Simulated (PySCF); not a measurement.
# C7H14FPSi: the cost of one run

Programs: PySCF 2.14.0, with routines of our own; each step states its level. All values are computed. Atoms count from 0.

### 1 The starting structure

24 atoms, charge 0, multiplicity 1; geometry from: GFN2-xTB.

### 2 Vibronic structure: TDDFT CAM-B3LYP/cc-pVDZ

The job: settings as JSON, then the geometry in Å.

```
{"job": {"kind": "vib", "xc": "CAM-B3LYP", "basis": "cc-pVDZ", "tda": false}, "charge": 0, "multiplicity": 1}
C      3.228803     0.811203    -0.065456
C      2.554290    -0.289631    -0.338066
C      1.283502    -0.336626    -1.123130
C      0.129998    -0.823198    -0.244287
C     -1.156747    -1.065639    -1.040178
C     -2.317717    -1.169141    -0.053225
C     -2.286068     0.061166     0.858853
Si    -0.420158     0.377072     1.140011
F      0.002964    -0.234281     2.591326
P      0.410887     2.456103     1.092191
H      4.133299     0.797047     0.518029
H      2.904187     1.777439    -0.418947
H      2.900165    -1.247489     0.029879
H      1.403184    -1.022568    -1.968684
H      1.054950     0.656360    -1.519698
H      0.431237    -1.768289     0.218058
H     -1.079530    -1.967939    -1.649833
H     -1.330070    -0.220884    -1.711979
H     -3.271891    -1.252078    -0.576053
H     -2.186744    -2.067386     0.552953
H     -2.761027     0.904411     0.356995
H     -2.839469    -0.116748     1.778221
H     -0.682017     3.012180     1.736550
H     -0.117764     2.748683    -0.155974
```

Level: TDDFT CAM-B3LYP/cc-pVDZ vertical-gradient vibronic structure (displaced harmonic oscillators, Condon), gas phase.

Command:

```sh
$ OMP_NUM_THREADS=1 python excited_run.py task.json out
```

The driver reads the jobs from task.json and runs them one after another.

Q: Estimate the wall time and peak memory of this first job on 1 thread of Arm Neoverse N1, shared host.

About 4.3 min, with a peak of 1.6 GiB.
